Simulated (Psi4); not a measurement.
# U-wB97X-V/6-31G(d) (spherical functions) run of CH4ClGeO (SMILES [CH3][Ge]([OH])[Cl])

What is the vertical ionisation energy of CH4ClGeO at U-wB97X-V/6-31G* (spherical functions)? The job is set up through an ASE script.

Program for the calculation: Psi4 1.11.

1 further run of the same task is left out (set aside as unsound or not needed). Runs told in other sessions of the task aren't counted.

## (1) The system as given

CH4ClGeO: 8 atoms, total charge 0, spin state doublet. SMILES: `[CH3][Ge]([OH])[Cl]`. The shape is that of a PBE0-D4/def2-TZVP optimisation. This is one conformer, not always the lowest.

Bond lengths: C1–Ge2 1.958 Å, Ge2–O3 1.780 Å, Ge2–Cl4 2.184 Å, C1–H5 1.090 Å, C1–H6 1.092 Å, C1–H7 1.089 Å, O3–H8 0.961 Å. Angles: C1–Ge2–O3 104.8°, C1–Ge2–Cl4 109.0°, O3–Ge2–Cl4 106.9°, Ge2–C1–H5 109.2°, Ge2–C1–H6 107.2°, Ge2–C1–H7 109.9°, Ge2–O3–H8 113.2°, H5–C1–H6 110.0°, H5–C1–H7 110.2°, H6–C1–H7 110.2°.

## (2) A single-point energy at U-wB97X-V/6-31G(d) (spherical functions)

File run.py:

```python
import numpy as np
from ase.calculators.psi4 import Psi4
from ase import Atoms

a = Atoms(['C', 'Ge', 'O', 'Cl', 'H', 'H', 'H', 'H'], positions=[
    [0.070000, 1.235100, -0.045900],
    [-0.661500, -0.553500, 0.272700],
    [0.714600, -1.504600, 0.880000],
    [-1.247100, -1.432100, -1.639400],
    [0.419500, 1.652400, 0.898100],
    [0.906900, 1.122600, -0.737600],
    [-0.694800, 1.876200, -0.480900],
    [0.584600, -2.453200, 0.797100],
])
calc = Psi4(atoms=a, method='wb97x-v', basis='6-31G*', memory='2200MB', num_threads=1, charge=0, multiplicity=2, label='calc', reference='uks')
calc.psi4.set_options({'puream': True, 'e_convergence': 1e-09, 'd_convergence': 1e-08, 'scf_type': 'pk', 'dft_radial_points': 99, 'dft_spherical_points': 590, 'maxiter': 100})
a.calc = calc

print(f'energy: {a.get_potential_energy():.6f} eV')
```

Run with:

```console
$ python run.py
```

calc.dat:

```text
=> Loading Basis Set <=

    Name: 6-31G*
    Role: ORBITAL
    Keyword: BASIS

         ---------------------------------------------------------
                                   SCF
                              UKS Reference
                        1 Threads,   2098 MiB Core
         ---------------------------------------------------------

  ==> Geometry <==

    Molecular point group: c1
    Full point group: C1

    Geometry (in Angstrom), charge = 0, multiplicity = 2:

       Center              X                  Y                   Z               Mass
    ------------   -----------------  -----------------  -----------------  -----------------
         C            0.630707762046     1.930717562043     0.118484715346    12.000000000000
         GE          -0.100792237954     0.142117562043     0.437084715346    73.921177761000
         O            1.275307762046    -0.808982437957     1.044384715346    15.994914619570
         CL          -0.686392237954    -0.736482437957    -1.475015284654    34.968852682000
         H            0.980207762046     2.348017562043     1.062484715346     1.007825032230
         H            1.467607762046     1.818217562043    -0.573215284654     1.007825032230
         H           -0.134092237954     2.571817562043    -0.316515284654     1.007825032230
         H            1.145307762046    -1.757582437957     0.961484715346     1.007825032230

  Running in c1 symmetry.

  Rotational constants: A =      0.17804  B =      0.09309  C =      0.07068 [cm^-1]
  Rotational constants: A =   5337.41451  B =   2790.89819  C =   2118.88134 [MHz]
  Nuclear repulsion =  363.285753670846702

  Charge       = 0
  Multiplicity = 2
  Electrons    = 67
  Nalpha       = 34
  Nbeta        = 33

  ==> Algorithm <==

  SCF Algorithm Type is PK.
  DIIS enabled.
  MOM disabled.
  Fractional occupation disabled.
  Guess Type is SAD.
  Energy threshold   = 1.00e-09
  Density threshold  = 1.00e-08
  Integral threshold = 1.00e-12

  ==> Primary Basis <==

  Basis Set: 6-31G*
    Blend: 6-31G*
    Number of shells: 40
    Number of basis functions: 86
    Number of Cartesian functions: 92
    Spherical Harmonics?: true
    Max angular momentum: 2

  ==> DFT Potential <==

   => LibXC <=

    Version 7.1.2

   => Composite Functional: WB97X-V <=

    wB97X-V Hyb-GGA Exchange-Correlation Functional

    Deriv               =              1
    GGA                 =           TRUE
    Meta                =          FALSE

    Exchange Hybrid     =           TRUE
    MP2 Hybrid          =          FALSE

   => Exchange-Correlation Functionals <=

    1.0000   wB97X-V range-separated functional

   => Exact (HF) Exchange <=

    0.8330            HF,LR [omega = 0.3000]
    0.1670               HF

   => LibXC Density Thresholds  <==

    XC_HYB_GGA_XC_WB97X_V:  1.00E-14

   => VV10 Non-Local Parameters <=

    VV10 B              =     6.0000E+00
    VV10 C              =     1.0000E-02

   => Molecular Quadrature <=

    Radial Scheme          =       TREUTLER
    Pruning Scheme         =           NONE
    Nuclear Scheme         =       TREUTLER

    Blocking Scheme        =         OCTREE
    BS radius alpha        =              1
    Pruning alpha          =              1
    Radial Points          =             99
    Spherical Points       =            590
    Total Points           =         443040
    Total Blocks           =           3174
    Max Points             =            256
    Max Functions          =             83
    Weights Tolerance      =       1.00E-15

  ==> Integral Setup <==

  Using in-core PK algorithm.
   Calculation information:
      Number of atoms:                   8
      Number of AO shells:              40
      Number of primitives:            116
      Number of atomic orbitals:        92
      Number of basis functions:        86

      Integral cutoff                 1.00e-12
      Number of threads:                 1

  Performing in-core PK
  Using 20998233 doubles for integral storage.
  We computed 294721 shell quartets total.
  Whereas there are 336610 unique shell quartets.

  Computing range-separated integrals for PK
  We computed 294721 wK shell quartets total.
  Whereas there are 336610 wK unique shell quartets.

  ==> DiskJK: Disk-Based J/K Matrices <==

    J tasked:                  Yes
    K tasked:                  Yes
    wK tasked:                 Yes
    Omega:               3.000E-01
    Memory [MiB]:              780
    Schwarz Cutoff:          1E-12

  Cached 100.0% of DFT collocation blocks in 0.775 [GiB].

  Minimum eigenvalue in the overlap matrix is 1.9109405408E-02.
  Reciprocal condition number of the overlap matrix is 4.0216127833E-03.
    Using symmetric orthogonalization.

  ==> Pre-Iterations <==

  SCF Guess: Superposition of Atomic Densities via on-the-fly atomic UHF (no occupation information).

   -------------------------
    Irrep   Nso     Nmo
   -------------------------
     A         86      86
   -------------------------
    Total      86      86
   -------------------------

  ==> Iterations <==

                        Total Energy        Delta E     RMS |[F,P]|

   @UKS iter SAD: -2648.38585386197201   -2.64839e+03   0.00000e+00
   @UKS iter   1: -2651.04761831926317   -2.66176e+00   3.08298e-02 DIIS/ADIIS
   @UKS iter   2: -2650.67013143041231    3.77487e-01   3.94807e-02 DIIS/ADIIS
   @UKS iter   3: -2652.36589761345567   -1.69577e+00   9.18976e-04 DIIS/ADIIS
   @UKS iter   4: -2652.36853396319702   -2.63635e-03   7.80233e-04 DIIS/ADIIS
   @UKS iter   5: -2652.37050125835367   -1.96730e-03   1.59244e-04 DIIS/ADIIS
   @UKS iter   6: -2652.37069624098467   -1.94983e-04   8.15767e-05 DIIS
   @UKS iter   7: -2652.37075698885019   -6.07479e-05   2.24166e-05 DIIS
   @UKS iter   8: -2652.37076880143195   -1.18126e-05   8.01339e-06 DIIS
   @UKS iter   9: -2652.37077028245358   -1.48102e-06   2.30514e-06 DIIS
   @UKS iter  10: -2652.37077038814959   -1.05696e-07   8.83943e-07 DIIS
   @UKS iter  11: -2652.37077039710039   -8.95079e-09   2.87949e-07 DIIS
   @UKS iter  12: -2652.37077039837368   -1.27329e-09   7.89706e-08 DIIS
   @UKS iter  13: -2652.37077039849191   -1.18234e-10   3.25039e-08 DIIS
   @UKS iter  14: -2652.37077039851101   -1.90994e-11   1.04145e-08 DIIS
   @UKS iter  15: -2652.37077039851010    9.09495e-13   3.55084e-09 DIIS
  Energy and wave function converged.

  ==> Post-Iterations <==

   Electrons on quadrature grid:
      Nalpha   =   34.0000003797 ; deviation = 3.797e-07
      Nbeta    =   33.0000003768 ; deviation = 3.768e-07
      Ntotal   =   67.0000007565 ; deviation = 7.565e-07

   @Spin Contamination Metric:   3.455430741E-03
   @S^2 Expected:                7.500000000E-01
   @S^2 Observed:                7.534554307E-01
   @S   Expected:                5.000000000E-01
   @S   Observed:                5.000000000E-01

    Orbital Energies [Eh]
    ---------------------

    Alpha Occupied:

       1A   -398.591735     2A   -101.494994     3A    -49.873618
       4A    -44.389088     5A    -44.388190     6A    -44.387262
       7A    -19.242609     8A    -10.291862     9A     -9.538562
      10A     -7.292574    11A     -7.285900    12A     -7.285541
      13A     -6.379126    14A     -4.552307    15A     -4.550145
      16A     -4.547037    17A     -1.364065    18A     -1.359805
      19A     -1.357549    20A     -1.356199    21A     -1.354952
      22A     -1.125195    23A     -0.936115    24A     -0.850015
      25A     -0.665058    26A     -0.573916    27A     -0.540283
      28A     -0.530306    29A     -0.482171    30A     -0.462790
      31A     -0.451320    32A     -0.419046    33A     -0.411813
      34A     -0.309174

    Alpha Virtual:

      35A      0.100910    36A      0.101704    37A      0.144750
      38A      0.174693    39A      0.215733    40A      0.231574
      41A      0.240009    42A      0.286826    43A      0.304307
      44A      0.349916    45A      0.358215    46A      0.485165
      47A      0.530055    48A      0.532105    49A      0.575618
      50A      0.599977    51A      0.622566    52A      0.641885
      53A      0.713164    54A      0.765039    55A      0.775643
      56A      0.828805    57A      0.893360    58A      0.984928
      59A      0.996699    60A      0.999843    61A      1.006842
      62A      1.022155    63A      1.050771    64A      1.084780
      65A      1.105114    66A      1.126023    67A      1.169000
      68A      1.281312    69A      1.304761    70A      1.341867
      71A      1.631089    72A      1.790913    73A      1.816470
      74A      1.873880    75A      1.988481    76A      2.027105
      77A      2.193249    78A      2.315471    79A      2.353026
      80A      2.430290    81A      2.553532    82A      3.479228
      83A      3.502380    84A      3.522477    85A      3.594723
      86A      3.616139

    Beta Occupied:

       1A   -398.590693     2A   -101.494179     3A    -49.873022
       4A    -44.388305     5A    -44.387139     6A    -44.386619
       7A    -19.239611     8A    -10.289575     9A     -9.537814
      10A     -7.290712    11A     -7.285017    12A     -7.284754
      13A     -6.377390    14A     -4.551159    15A     -4.547681
      16A     -4.545630    17A     -1.362225    18A     -1.357893
      19A     -1.354629    20A     -1.353689    21A     -1.352142
      22A     -1.117151    23A     -0.930009    24A     -0.842684
      25A     -0.652949    26A     -0.561449    27A     -0.534141
      28A     -0.527216    29A     -0.468412    30A     -0.446027
      31A     -0.435321    32A     -0.410867    33A     -0.408157

    Beta Virtual:

      34A     -0.042026    35A      0.111349    36A      0.114171
      37A      0.151288    38A      0.180540    39A      0.221575
      40A      0.235240    41A      0.245562    42A      0.297062
      43A      0.312929    44A      0.355798    45A      0.363383
      46A      0.490966    47A      0.538508    48A      0.542635
      49A      0.587928    50A      0.605270    51A      0.631018
      52A      0.660505    53A      0.717225    54A      0.769063
      55A      0.780543    56A      0.833309    57A      0.902677
      58A      0.987385    59A      1.000657    60A      1.003890
      61A      1.010772    62A      1.027020    63A      1.056518
      64A      1.090535    65A      1.112153    66A      1.132875
      67A      1.173845    68A      1.283787    69A      1.308274
      70A      1.346676    71A      1.635304    72A      1.798185
      73A      1.823770    74A      1.879751    75A      1.994545
      76A      2.034417    77A      2.203317    78A      2.320780
      79A      2.358134    80A      2.436221    81A      2.556274
      82A      3.487299    83A      3.507969    84A      3.529631
      85A      3.600200    86A      3.620468

    Final Occupation by Irrep:
              A
    DOCC [    33 ]
    SOCC [     1 ]
    NA   [    34 ]
    NB   [    33 ]

  @UKS Final Energy: -2652.37077039851010

   => Energetics <=

    Nuclear Repulsion Energy =            363.2857536708467023
    One-Electron Energy =               -4410.7981271960979939
    Two-Electron Energy =                1488.6834645467888549
    DFT Exchange-Correlation Energy =     -93.8163891651381761
    Empirical Dispersion Energy =           0.0000000000000000
    VV10 Nonlocal Energy =                  0.2745277450907618
    Total Energy =                      -2652.3707703985101034

  UHF NO Occupations:
  HONO-2 :   32  A 1.9994532
  HONO-1 :   33  A 1.9992427
  HONO-0 :   34  A 1.0000000
  LUNO+0 :   35  A 0.0007573
  LUNO+1 :   36  A 0.0005468
  LUNO+2 :   37  A 0.0003328
  LUNO+3 :   38  A 0.0000179

Computation Completed

Properties will be evaluated at   0.000000,   0.000000,   0.000000 [a0]

Properties computed using the SCF density matrix

 Multipole Moments:

 ------------------------------------------------------------------------------------
     Multipole            Electronic (a.u.)      Nuclear  (a.u.)        Total (a.u.)
 ------------------------------------------------------------------------------------

 L = 1.  Multiply by 2.5417464519 to convert [e a0] to [Debye]
 Dipole X            :         -4.7639933            4.8220521            0.0580587
 Dipole Y            :         -3.6302899            4.0071201            0.3768302
 Dipole Z            :          2.2004685           -1.6786892            0.5217793
 Magnitude           :                                                    0.6462395

 ------------------------------------------------------------------------------------

	total time  =         93 seconds =       1.55 minutes
```

The script printed:

```text
energy: -72174.684913 eV
```

Run time: 94 s. Hardware: 1 thread of AMD EPYC 9R45 (Zen 5), shared host; peak memory 1.2 GiB.

(Continued in part 2 of 2.)
